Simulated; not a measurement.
# ScGaTe3: one candidate of a structure search, part 3 of 3

The task: take a trial cell of ScGaTe3 to zero force and stress.

DFT PBE, scalar-relativistic, plane waves, PAW. The steps go on from the part before.

## (4) Spin check on a coarse mesh

Contents of input.yaml:

```yaml
crystal:
  lattice:
    - [3.0222345657, -5.2846088372, 0.0]
    - [3.0222345657, 5.2846088372, 0.0]
    - [0.0, 0.0, 5.4143530427]
  atoms:
    - { symbol: Sc, position: [0.5, 0.5, 0.0], spin: 1.0 }
    - { symbol: Ga, position: [0.0, 0.0, 0.0] }
    - { symbol: Te, position: [0.2185873235, 0.7814126765, 0.5] }
    - { symbol: Te, position: [0.7814126765, 0.2185873235, 0.5] }
    - { symbol: Te, position: [0.5, 0.5, 0.5] }
basis:
  ecutwfc: 420
kpoints:
  mp_grid: { grid: [4, 4, 4] }
hamiltonian:
  xc: pbe
scf:
  occupations: { method: gaussian, width: 0.1 }
  lower_state_search: "off"
output:
  forces: true
  stress: true
  eigenvalues: true
  populations: true
magnetization:
  spin_polarized: true
```

On the command line:

```console
$ dft run input.yaml --threads 1 --pin off --max-ram 2560MiB --backend cpu --events-out ev --progress --plain --runs-dir out
```

The program printed, cut to the lines that bear on the results:

```text
[...]
SCF converged after 17 iterations
Magnetization: 0.0000 μB (36.0000 up, 36.0000 down)
Absolute magnetization: 0.0000 μB (∫|ρ↑−ρ↓|, with the PAW one-centre terms)
Spin contamination: 0.0000 ħ² per cell (⟨S²⟩ above its minimum at these occupations)
[...]
        0.000000      -0.107798       0.000000
        0.000000       0.000000      -0.028589
  P = ⅓ Tr σ = -0.0238 GPa (-0.238 kbar)
--- Band table (eV; the first three rows and the last of 42) ---
[...]
--- Löwdin populations: 5 sites ---
  site symbol       q [e]    m [muB]
     0     Sc     10.1611     0.0000
     1     Ga     13.4675     0.0000
     2     Te     16.0797     0.0000
     3     Te     16.0797     0.0000
     4     Te     16.0059    -0.0000
  spilling = 0.002863 (of n_electrons = 72.000000)
```

Wall time 64 s (1 thread of Intel Xeon at 2.50GHz (Skylake/Cascade Lake), shared host); peak memory 0.64 GiB.

Per atom:

```csv
atom,Löwdin electrons
Sc1,10.16
Ga2,13.47
Te3,16.08
Te4,16.08
Te5,16.01
```

The Löwdin counts miss 0.21 of the 72 electrons, which the atomic orbitals do not span, so they are no charges.

The same cell is solved with trial moments on Sc. The largest site moment that stays is 0.00 μB and the cell's total 0.00 μB. The workflow keeps spin only above 0.25 μB on a site, so the next run goes without spin.

## (5) Full relaxation

The end of the coarse run is made exact in the group found at a tolerance of 0.06 Å and reduced to its primitive cell.

Contents of input.yaml:

```yaml
crystal:
  lattice:
    - [3.0222345657, -5.2846088372, 0.0]
    - [3.0222345657, 5.2846088372, 0.0]
    - [0.0, 0.0, 5.4143530427]
  atoms:
    - { symbol: Sc, position: [0.5, 0.5, 0.0] }
    - { symbol: Ga, position: [0.0, 0.0, 0.0] }
    - { symbol: Te, position: [0.2185873235, 0.7814126765, 0.5] }
    - { symbol: Te, position: [0.7814126765, 0.2185873235, 0.5] }
    - { symbol: Te, position: [0.5, 0.5, 0.5] }
basis:
  ecutwfc: 420
kpoints:
  mp_grid: { grid: [8, 8, 8] }
hamiltonian:
  xc: pbe
scf:
  occupations: { method: gaussian, width: 0.1 }
output:
  forces: true
  stress: true
  eigenvalues: true
relax:
  adjacent_minimum: "off"
  f_tol: 0.01
  max_steps: 80
  cell: { stress_tol: 0.05 }
```

On the command line:

```console
$ dft run input.yaml --threads 1 --pin off --max-ram 2560MiB --backend cpu --events-out ev --progress --plain --runs-dir out
```

The program printed:

```text
Warning: RAYON_NUM_THREADS=1 ignored (pool sized by the plan → 1); use --threads N
[... 10 set-up lines as earlier in the session ...]
Crystal: 5 atoms, lattice volume = 172.949 Å³
Basis set: ecut = 420 eV, 3389 PW (Γ), exchange–correlation on 90×90×80 points (8 copies of the dense FFT grid, shifted against one another)
Bands: 44, of which v1, the nominal top of the filled ones, is band 36 counted from 1 (35 counted from 0)
[... 1 set-up line as earlier in the session ...]
Space group: Cmmm (ITA 65), of the structure as read, at distance tolerance 5.6e-5 Å
k-points: 105 of 512
[... 10 set-up lines as earlier in the session ...]
SCF iter   1: F=—  HF=-26858.383554 eV  |F-HF|=—  |Δ(HF+E_count)|=         —  Δρ=3.73e-3  dr2=5.53e-2  ethr=1.77e-3  ⟨swp⟩=7.1  Hψ=19068  notcnv=0
preconditioner: auto → LDOS  [metal: Δε(μ)=0.006 eV  Ē_g=9.288 eV  σ=0.100 eV  W_gap=0.03  n_scr=28 (ndim 8)  ℏωp=16.5 eV  f_vac=0.074  D(μ)=3.66/eV (n_scr^D=20)  β→1.0]
SCF iter   2: F=—  HF=-26858.373880 eV  |F-HF|=—  |Δ(HF+E_count)|=   9.67e-3  Δρ=1.13e-3  dr2=2.73e-3  ethr=7.68e-5  ⟨swp⟩=2.0  Hψ=6422  notcnv=0  defer=32
SCF iter   3: F=—  HF=-26858.374199 eV  |F-HF|=—  |Δ(HF+E_count)|=   3.18e-4  Δρ=6.76e-4  dr2=1.23e-3  ethr=3.79e-6  ⟨swp⟩=2.0  Hψ=8222  notcnv=0  defer=32
SCF iter   4: F=—  HF=-26858.373958 eV  |F-HF|=—  |Δ(HF+E_count)|=   2.40e-4  Δρ=2.32e-4  dr2=1.05e-4  ethr=1.71e-6  ⟨swp⟩=2.0  Hψ=7596  notcnv=0  defer=32
SCF iter   5: F=—  HF=-26858.373941 eV  |F-HF|=—  |Δ(HF+E_count)|=   1.71e-5  Δρ=7.15e-5  dr2=1.15e-5  ethr=1.45e-7  ⟨swp⟩=2.0  Hψ=7597  notcnv=0  defer=32
SCF iter   6: F=—  HF=-26858.373947 eV  |F-HF|=—  |Δ(HF+E_count)|=   5.33e-6  Δρ=2.70e-5  dr2=1.27e-6  ethr=1.59e-8  ⟨swp⟩=2.0  Hψ=7563  notcnv=0  defer=32
SCF iter   7: F=—  HF=-26858.373947 eV  |F-HF|=—  |Δ(HF+E_count)|=   1.57e-7  Δρ=1.02e-5  dr2=1.81e-7  ethr=1.76e-9  ⟨swp⟩=2.0  Hψ=6224  notcnv=0  defer=32
SCF iter   8: F=-26858.373947 eV  HF=-26858.373947 eV  |F-HF|=1.47e-8  |Δ(HF+E_count)|=   7.71e-8  Δρ=2.57e-6  dr2=7.37e-9  ethr=1.39e-10  ⟨swp⟩=9.8  Hψ=18614  notcnv=0
SCF 1 converged in 8 iterations: F = -26858.373947 eV  dr2 = 7.37e-9
relax step   1: F+E_penalty+E_count = -26858.37394692 eV  Δ(F+E_penalty+E_count) = +0.000e0 eV  max|allowed force component| = 7.354e-2 eV/Å  Δτ_max = 0.0000 Å  P = -0.008 GPa  Ω = 172.949 Å³  (8 SCF iters, dr2 threshold 1.00e-7 eV, accepted)
Crystal: 5 atoms, lattice volume = 172.861 Å³
Basis set: ecut = 420 eV, 3381 PW (Γ), exchange–correlation on 90×90×80 points (8 copies of the dense FFT grid, shifted against one another)
[... 2 set-up lines as earlier in the session ...]
iter 1 solved again at ethr=2.97e-6 eV; its pass at ethr=3.10e-3 eV (dr2=2.14e-3 eV) is discarded
SCF iter   1: F=—  HF=-26858.378130 eV  |F-HF|=—  |Δ(HF+E_count)|=         —  Δρ=7.09e-4  dr2=2.43e-3  ethr=2.97e-6  ⟨swp⟩=3.0  Hψ=21063  notcnv=0
preconditioner: auto → LDOS  [metal: Δε(μ)=0.010 eV  Ē_g=9.234 eV  σ=0.100 eV  W_gap=0.06  n_scr=28 (ndim 8)  ℏωp=16.5 eV  f_vac=0.076  D(μ)=4.23/eV (n_scr^D=26)  β→1.0]
SCF iter   2: F=—  HF=-26858.377831 eV  |F-HF|=—  |Δ(HF+E_count)|=   3.00e-4  Δρ=2.28e-4  dr2=9.83e-5  ethr=2.97e-6  ⟨swp⟩=2.0  Hψ=5709  notcnv=0
SCF iter   3: F=—  HF=-26858.377829 eV  |F-HF|=—  |Δ(HF+E_count)|=   2.19e-6  Δρ=1.40e-4  dr2=4.68e-5  ethr=1.37e-7  ⟨swp⟩=2.0  Hψ=8099  notcnv=0
SCF iter   4: F=—  HF=-26858.377816 eV  |F-HF|=—  |Δ(HF+E_count)|=   1.24e-5  Δρ=4.83e-5  dr2=7.31e-6  ethr=6.49e-8  ⟨swp⟩=2.0  Hψ=7695  notcnv=0
SCF iter   5: F=—  HF=-26858.377815 eV  |F-HF|=—  |Δ(HF+E_count)|=   1.20e-6  Δρ=1.60e-5  dr2=7.94e-7  ethr=1.01e-8  ⟨swp⟩=2.5  Hψ=7945  notcnv=0
SCF iter   6: F=-26858.377815 eV  HF=-26858.377815 eV  |F-HF|=9.99e-8  |Δ(HF+E_count)|=   1.28e-7  Δρ=6.90e-6  dr2=8.02e-8  ethr=6.94e-10  ⟨swp⟩=6.5  Hψ=17536  notcnv=0
the search or the solves at the SCF's close seem to have found levels that the self-consistency loop had missed (the run counts 1). By its estimate they hold under 1e-12 electrons; where the run keeps them, the occupations were computed again with them
SCF 2 converged in 6 iterations: F = -26858.377815 eV  dr2 = 8.02e-8
relax step   2: F+E_penalty+E_count = -26858.37781476 eV  Δ(F+E_penalty+E_count) = -3.868e-3 eV  max|allowed force component| = 8.510e-3 eV/Å  Δτ_max = 0.0078 Å  P = -0.024 GPa  Ω = 172.861 Å³  energy of the carried Pulay correction = +1.232e-5 eV  (6 SCF iters, dr2 threshold 5.00e-7 eV, accepted)
Crystal: 5 atoms, lattice volume = 172.613 Å³
Basis set: ecut = 420 eV, 3365 PW (Γ), exchange–correlation on 90×90×80 points (8 copies of the dense FFT grid, shifted against one another)
iter 1 solved again at ethr=1.94e-6 eV; its pass at ethr=3.10e-3 eV (dr2=1.40e-3 eV) is discarded
SCF iter   1: F=—  HF=-26858.378957 eV  |F-HF|=—  |Δ(HF+E_count)|=         —  Δρ=4.34e-4  dr2=1.31e-3  ethr=1.94e-6  ⟨swp⟩=2.0  Hψ=20047  notcnv=0
preconditioner: auto → LDOS  [metal: Δε(μ)=0.009 eV  Ē_g=9.240 eV  σ=0.100 eV  W_gap=0.05  n_scr=28 (ndim 8)  ℏωp=16.5 eV  f_vac=0.076  D(μ)=4.18/eV (n_scr^D=26)  β→1.0]
SCF iter   2: F=—  HF=-26858.378770 eV  |F-HF|=—  |Δ(HF+E_count)|=   1.87e-4  Δρ=1.24e-4  dr2=2.55e-5  ethr=1.82e-6  ⟨swp⟩=1.8  Hψ=4794  notcnv=0
SCF iter   3: F=—  HF=-26858.378777 eV  |F-HF|=—  |Δ(HF+E_count)|=   6.60e-6  Δρ=7.54e-5  dr2=7.72e-6  ethr=3.54e-8  ⟨swp⟩=2.0  Hψ=8425  notcnv=0
SCF iter   4: F=—  HF=-26858.378773 eV  |F-HF|=—  |Δ(HF+E_count)|=   3.51e-6  Δρ=3.11e-5  dr2=1.88e-6  ethr=1.07e-8  ⟨swp⟩=2.0  Hψ=6385  notcnv=0
SCF iter   5: F=-26858.378772 eV  HF=-26858.378772 eV  |F-HF|=1.39e-8  |Δ(HF+E_count)|=   1.02e-6  Δρ=7.62e-6  dr2=1.79e-7  ethr=2.60e-10  ⟨swp⟩=4.6  Hψ=19835  notcnv=0
SCF 3 converged in 5 iterations: F = -26858.378772 eV  dr2 = 1.79e-7
relax step   3: F+E_penalty+E_count = -26858.37877195 eV  Δ(F+E_penalty+E_count) = -9.572e-4 eV  max|allowed force component| = 5.884e-4 eV/Å  Δτ_max = 0.0007 Å  P = +0.015 GPa  Ω = 172.613 Å³  energy of the carried Pulay correction = +4.714e-5 eV  (5 SCF iters, dr2 threshold 1.87e-7 eV, accepted)
Crystal: 5 atoms, lattice volume = 172.660 Å³
Basis set: ecut = 420 eV, 3361 PW (Γ), exchange–correlation on 90×90×80 points (8 copies of the dense FFT grid, shifted against one another)
iter 1 solved again at ethr=5.16e-7 eV; its pass at ethr=3.10e-3 eV (dr2=3.72e-4 eV) is discarded
SCF iter   1: F=—  HF=-26858.379075 eV  |F-HF|=—  |Δ(HF+E_count)|=         —  Δρ=2.67e-4  dr2=3.17e-4  ethr=5.16e-7  ⟨swp⟩=3.0  Hψ=20845  notcnv=0
preconditioner: auto → LDOS  [metal: Δε(μ)=0.006 eV  Ē_g=9.238 eV  σ=0.100 eV  W_gap=0.03  n_scr=30 (ndim 8)  ℏωp=16.5 eV  f_vac=0.076  D(μ)=4.18/eV (n_scr^D=24)  β→1.0]
SCF iter   2: F=—  HF=-26858.379021 eV  |F-HF|=—  |Δ(HF+E_count)|=   5.34e-5  Δρ=9.77e-5  dr2=1.73e-5  ethr=4.40e-7  ⟨swp⟩=2.1  Hψ=5593  notcnv=0
SCF iter   3: F=—  HF=-26858.379025 eV  |F-HF|=—  |Δ(HF+E_count)|=   3.26e-6  Δρ=7.19e-5  dr2=5.44e-6  ethr=2.40e-8  ⟨swp⟩=2.0  Hψ=8420  notcnv=0
SCF iter   4: F=—  HF=-26858.379020 eV  |F-HF|=—  |Δ(HF+E_count)|=   4.18e-6  Δρ=2.29e-5  dr2=1.31e-6  ethr=7.55e-9  ⟨swp⟩=2.0  Hψ=6401  notcnv=0
SCF iter   5: F=—  HF=-26858.379020 eV  |F-HF|=—  |Δ(HF+E_count)|=   4.54e-7  Δρ=7.49e-6  dr2=1.86e-7  ethr=1.82e-9  ⟨swp⟩=2.0  Hψ=6341  notcnv=0
SCF iter   6: F=-26858.379020 eV  HF=-26858.379020 eV  |F-HF|=1.49e-8  |Δ(HF+E_count)|=   1.30e-8  Δρ=2.70e-6  dr2=1.72e-8  ethr=3.68e-11  ⟨swp⟩=4.0  Hψ=17357  notcnv=0
SCF 4 converged in 6 iterations: F = -26858.379020 eV  dr2 = 1.72e-8
relax step   4: F+E_penalty+E_count = -26858.37901992 eV  Δ(F+E_penalty+E_count) = -2.480e-4 eV  max|allowed force component| = 1.728e-3 eV/Å  Δτ_max = 0.0018 Å  P = -0.011 GPa  Ω = 172.660 Å³  energy of the carried Pulay correction = +4.048e-5 eV  (6 SCF iters, dr2 threshold 2.65e-8 eV, accepted)
Initial wavefunctions: pseudopotential atomic-orbital guess (no wavefunctions were taken with the density)
iter 1 solved again at ethr=1.76e-7 eV; its pass at ethr=3.10e-3 eV (dr2=1.26e-4 eV) is discarded
SCF iter   1: F=—  HF=-26858.378510 eV  |F-HF|=—  |Δ(HF+E_count)|=         —  Δρ=9.88e-5  dr2=4.22e-7  ethr=1.76e-7  ⟨swp⟩=3.9  Hψ=30158  notcnv=0
preconditioner: auto → LDOS  [metal: Δε(μ)=0.003 eV  Ē_g=9.237 eV  σ=0.100 eV  W_gap=0.02  n_scr=30 (ndim 8)  ℏωp=16.5 eV  f_vac=0.076  D(μ)=4.22/eV (n_scr^D=26)  β→1.0]
SCF iter   2: F=—  HF=-26858.379000 eV  |F-HF|=—  |Δ(HF+E_count)|=   4.90e-4  Δρ=3.88e-6  dr2=3.14e-8  ethr=5.86e-10  ⟨swp⟩=2.6  Hψ=8514  notcnv=0
SCF iter   3: F=—  HF=-26858.379000 eV  |F-HF|=—  |Δ(HF+E_count)|=   1.33e-9  Δρ=3.43e-6  dr2=1.53e-8  ethr=4.36e-11  ⟨swp⟩=2.0  Hψ=7785  notcnv=0
SCF iter   4: F=—  HF=-26858.379000 eV  |F-HF|=—  |Δ(HF+E_count)|=   3.27e-9  Δρ=7.49e-7  dr2=1.54e-9  ethr=2.12e-11  ⟨swp⟩=2.0  Hψ=6360  notcnv=0
SCF iter   5: F=—  HF=-26858.379000 eV  |F-HF|=—  |Δ(HF+E_count)|=  2.15e-10  Δρ=3.80e-7  dr2=3.71e-10  ethr=2.13e-12  ⟨swp⟩=2.0  Hψ=7781  notcnv=0
SCF iter   6: F=-26858.379000 eV  HF=-26858.379000 eV  |F-HF|=1.46e-11  |Δ(HF+E_count)|=  4.73e-11  Δρ=1.27e-7  dr2=3.99e-11  ethr=1.00e-12  ⟨swp⟩=4.3  Hψ=19266  notcnv=0
SCF 5 converged in 6 iterations: F = -26858.379000 eV  dr2 = 3.99e-11
relax step   5: F+E_penalty+E_count = -26858.37900003 eV  Δ(F+E_penalty+E_count) = +1.989e-5 eV  max|allowed force component| = 1.784e-3 eV/Å  Δτ_max = 0.0000 Å  P = -0.011 GPa  Ω = 172.660 Å³  stress off target by 3.08e-2 GPa  SCF on the basis re-selected at this cell (its energy is not comparable with the rows above)  (6 SCF iters)
basis re-selected at this cell: Δ(F+E_penalty+E_count) = +1.989e-5 eV, ΔP = -0.000 GPa vs the last step (what re-selecting the basis moved, of the pressure what is left beyond the Pulay correction that the steps carried, after the strain that the cell walked since its last selection, with what the two solves' SCF thresholds leave and, on support functions, any second-order correction that the steps lacked; it is no measure of the basis error at this ecutwfc). This SCF's stress stands 3.08e-2 GPa from its target on what of the cell is left free (relax.cell.stress_tol is 5.00e-2 GPa) and its largest allowed force component is 1.78e-3 eV/Å (relax.f_tol is 1.00e-2 eV/Å): within both
SCF converged after 6 iterations
Free energy (F): -26858.379000 eV
Harris-Foulkes:  -26858.379000 eV  (|F-HF|=1.46e-11)
Internal energy: -26858.357909 eV  (E = F + TS)
E sigma→0 (E₀):  -26858.368455 eV
Entropy (-TS):   -0.021091 eV (-4.218 meV/atom)
Fermi energy:    7.215306 eV
--- Per-component energies (eV) ---
  E_band       = -1140.947904
  E_kinetic    = 913.505300
  E_local      = -7601.947289  (includes V_loc(G=0)·N_el)
  E_nonlocal   = -426.647571
  E_hartree    = 4064.479894
  E_xc         = -544.451631
  E_vxc        = -496.519776  (∫ρ·V_xc dr)
  E_paw        = -16926.065628  (= ΣΔE_a)
  E_vpaw       = -1658.297837  (= ΣTr[D̂ρ^β])
  E_aug_tail   = -0.000687  (compensation charges beyond the density's cutoff)
  E_ewald      = -6337.230298
  E_smearing   = -0.021091  (= −TS)
  E_closure    = 0.000000  (closes the sum)
  Σ components = -26858.379000   (vs F -26858.379000, Δ=0.00e0)
--- Forces (eV/Å), atoms counted from 1 ---
  atom   1  Sc     0.00000000     0.00000000     0.00000000
  atom   2  Ga     0.00000000     0.00000000     0.00000000
  atom   3  Te     0.00000000    -0.00178391     0.00000000
  atom   4  Te     0.00000000     0.00178391     0.00000000
  atom   5  Te     0.00000000     0.00000000     0.00000000
  max |Σ_I F_I| component: 0.00e0 eV/Å
--- Stress (GPa, compression-positive) ---
       -0.000224       0.000000       0.000000
        0.000000      -0.002815       0.000000
        0.000000       0.000000      -0.030838
  P = ⅓ Tr σ = -0.0113 GPa (-0.113 kbar)
--- Band table (eV; the first three rows and the last of 105) ---
  k-point 0: bands = ["-43.5680", "-30.2262", "-30.1710", "-30.1595", "-30.0268", "-30.0012", "-29.9762", "-29.9459", "-29.9383", "-29.9172", "-29.8554", "-29.8311", "-29.7950", "-29.7947", "-29.7807", "-29.7670", "-22.4524", "-22.1053", "-22.0332", "-7.6001", "-7.5996", "-7.4889", "-7.4809", "-7.4638", "-5.8524", "-3.3949", "-2.6183", "1.7189", "2.0748", "2.3757", "3.2770", "4.2092", "5.6876", "5.7350", "6.4455", "7.6149", "7.6537", "7.7965", "7.9559", "8.6674", "8.7442", "8.9734", "9.6213", "9.9043"]
  k-point 1: bands = ["-43.5679", "-30.2265", "-30.1710", "-30.1595", "-30.0277", "-30.0012", "-29.9762", "-29.9459", "-29.9383", "-29.9172", "-29.8554", "-29.8311", "-29.7950", "-29.7947", "-29.7807", "-29.7670", "-22.4523", "-22.1036", "-22.0331", "-7.6004", "-7.5994", "-7.4889", "-7.4810", "-7.4636", "-5.8326", "-3.3688", "-2.6133", "1.6016", "2.0720", "2.3842", "3.2804", "4.2031", "5.3302", "5.8447", "6.3535", "7.5326", "7.5931", "7.7596", "7.9232", "8.7461", "9.0106", "9.2069", "9.5113", "9.8185"]
  k-point 2: bands = ["-43.5677", "-30.2272", "-30.1710", "-30.1596", "-30.0298", "-30.0013", "-29.9762", "-29.9459", "-29.9383", "-29.9172", "-29.8554", "-29.8311", "-29.7950", "-29.7947", "-29.7807", "-29.7670", "-22.4520", "-22.0995", "-22.0328", "-7.6010", "-7.5991", "-7.4889", "-7.4812", "-7.4633", "-5.7841", "-3.3021", "-2.6012", "1.3301", "2.0656", "2.4050", "3.2764", "4.1880", "4.8943", "5.7083", "6.1106", "7.4870", "7.5442", "7.8436", "7.8831", "8.8691", "9.2467", "9.2789", "9.7601", "9.8038"]
  k-point 104: bands = ["-43.5674", "-30.2284", "-30.1718", "-30.1596", "-30.0326", "-30.0014", "-29.9794", "-29.9448", "-29.9386", "-29.9132", "-29.8554", "-29.8311", "-29.7955", "-29.7943", "-29.7825", "-29.7658", "-22.4516", "-22.0936", "-22.0323", "-7.6033", "-7.5984", "-7.4887", "-7.4815", "-7.4628", "-4.9688", "-4.5739", "-2.4738", "1.3887", "1.9123", "2.9917", "3.5805", "3.7933", "4.9434", "5.4274", "6.5522", "7.0692", "7.5252", "7.9771", "8.1472", "9.1437", "9.1572", "9.4534", "9.5389", "9.6669"]
--- Relaxed structure (4 steps of the walk, 4 accepted, 1 SCFs on fresh bases) ---
  F+E_penalty+E_count = -26858.37900003 eV   max|allowed force component| = 1.784e-3 eV/Å   (the final SCF, on the basis selected at the relaxed cell)
  cell:  # Å, volume = 172.6600 Å³
    - [2.994733801266475, -5.3373705928855, 0.0]
    - [2.994733801266475, 5.3373705928855, 0.0]
    - [0.0, 0.0, 5.401025596775867]
  atoms:
    - { symbol: Sc, position: [0.5, 0.5, 0.0] }
    - { symbol: Ga, position: [-8.36395387934679e-36, -8.36395387934679e-36, 0.0] }
    - { symbol: Te, position: [0.2176171643683626, 0.7823828356316374, 0.5] }
    - { symbol: Te, position: [0.7823828356316374, 0.2176171643683626, 0.5] }
    - { symbol: Te, position: [0.5, 0.5, 0.5] }
```

Run time: 6.7 min. Hardware: 1 thread of Intel Xeon at 2.50GHz (Skylake/Cascade Lake), shared host; peak memory 0.88 GiB.

Step by step:

| step | E - E(step 1) (eV/cell) | largest force component (eV/Å) | pressure (GPa) | volume (Å³) |
| --- | --- | --- | --- | --- |
| 1 | 0.0000 | 0.0735 | -0.01 | 172.95 |
| 2 | -0.0039 | 0.0085 | -0.02 | 172.86 |
| 3 | -0.0048 | 0.0006 | 0.02 | 172.61 |
| 4 | -0.0051 | 0.0017 | -0.01 | 172.66 |
| 5 | -0.0051 | 0.0018 | -0.01 | 172.66 |

Step 1 is the start. Step 5 repeats the geometry before it on a plane-wave basis chosen anew for that cell, so its energy need not be comparable with the rows above.

Lengths and angles in the start's conventional setting:

|  | before | after | change |
| --- | --- | --- | --- |
| a (Å) | 6.044 | 5.989 | -0.9 % |
| b (Å) | 10.569 | 10.675 | +1.0 % |
| c (Å) | 5.414 | 5.401 | -0.2 % |
| volume (Å³/atom) | 34.59 | 34.53 | -0.2 % |
| shortest distance (Å) | 2.707 | 2.701 | -0.2 % |
| space group (0.01 Å) | Cmmm | Cmmm | same |

The run keeps the 8 symmetry operations of the start, so it could not have lowered the symmetry.

## (6) Variant: chi_scale 0.0, eigensolver.kind davidson

Contents of input.yaml:

```yaml
crystal:
  lattice:
    - [2.9947338013, -5.3373705929, 0.0]
    - [2.9947338013, 5.3373705929, 0.0]
    - [0.0, 0.0, 5.4010255968]
  atoms:
    - { symbol: Sc, position: [0.5, 0.5, 0.0] }
    - { symbol: Ga, position: [0.0, 0.0, 0.0] }
    - { symbol: Te, position: [0.2176171644, 0.7823828356, 0.5] }
    - { symbol: Te, position: [0.7823828356, 0.2176171644, 0.5] }
    - { symbol: Te, position: [0.5, 0.5, 0.5] }
basis:
  ecutwfc: 420
kpoints:
  mp_grid: { grid: [8, 8, 8] }
hamiltonian:
  xc: pbe
scf:
  occupations: { method: gaussian, width: 0.1 }
  initial_density: { chi_scale: 0.0 }
  eigensolver: { kind: davidson }
output:
  forces: true
  eigenvalues: true
  stress: true
```

On the command line:

```console
$ dft run input.yaml --threads 1 --pin off --max-ram 2560MiB --backend cpu --events-out ev --progress --plain --runs-dir out
```

The program printed, cut to the lines that bear on the results:

```text
Warning: RAYON_NUM_THREADS=1 ignored (pool sized by the plan → 1); use --threads N
[...]
[... 5 set-up lines as earlier in the session ...]
[...]
Crystal: 5 atoms, lattice volume = 172.660 Å³
[...]
  atom   2  Ga    -0.00000000     0.00000000     0.00000000
  atom   3  Te     0.00000000    -0.00179108     0.00000000
  atom   4  Te     0.00000000     0.00179108     0.00000000
  atom   5  Te     0.00000000     0.00000000     0.00000000
[...]
--- Stress (GPa, compression-positive) ---
       -0.000571       0.000000       0.000000
        0.000000      -0.003043       0.000000
        0.000000       0.000000      -0.031071
  P = ⅓ Tr σ = -0.0116 GPa (-0.116 kbar)
--- Band table (eV; the first three rows and the last of 105) ---
[...]
```

Wall time 2.4 min (1 thread of Intel Xeon at 2.50GHz (Skylake/Cascade Lake), shared host); peak memory 0.75 GiB.

| run | ending | energy change | pressure (GPa) | gap (eV) | force (eV/Å) | cycles | time |
| --- | --- | --- | --- | --- | --- | --- | --- |
| step 5 | converged | 0 | 0.0 | 0.00 | 0.00 | - | 6.7 min |
| variant | converged | 0.0 meV/atom | 0.0 | 0.00 | 0.00 | 9 | 2.4 min |

With the changed start and solver the energy agrees within 0.5 meV/atom.

## (7) Summary of results

The summary covers parts 1 to 3. Changes of volume or cell count from the first structure of part 1.

| quantity | value |
| --- | --- |
| symmetry at the end (tolerance 0.05 Å) | space group Cmmm (No. 65) |
| conventional cell | a = 5.989 Å, b = 10.675 Å, c = 5.401 Å, α = 90.00°, β = 90.00°, γ = 90.00° |
| volume | 34.53 Å³/atom |
| energy over the elements | +0.07 eV/atom |
| gap on the mesh | none (metal) |

**Reading.** The space group Cmmm (No. 65) is kept, and the volume per atom grows by 22.2 % from the first guess. The formation energy is positive, so the separate elements lie lower. No finished test with a distortion of lower symmetry is shown, so the end may be a saddle point. The runs treat Te without spin-orbit coupling. Other magnetic orders were not searched.
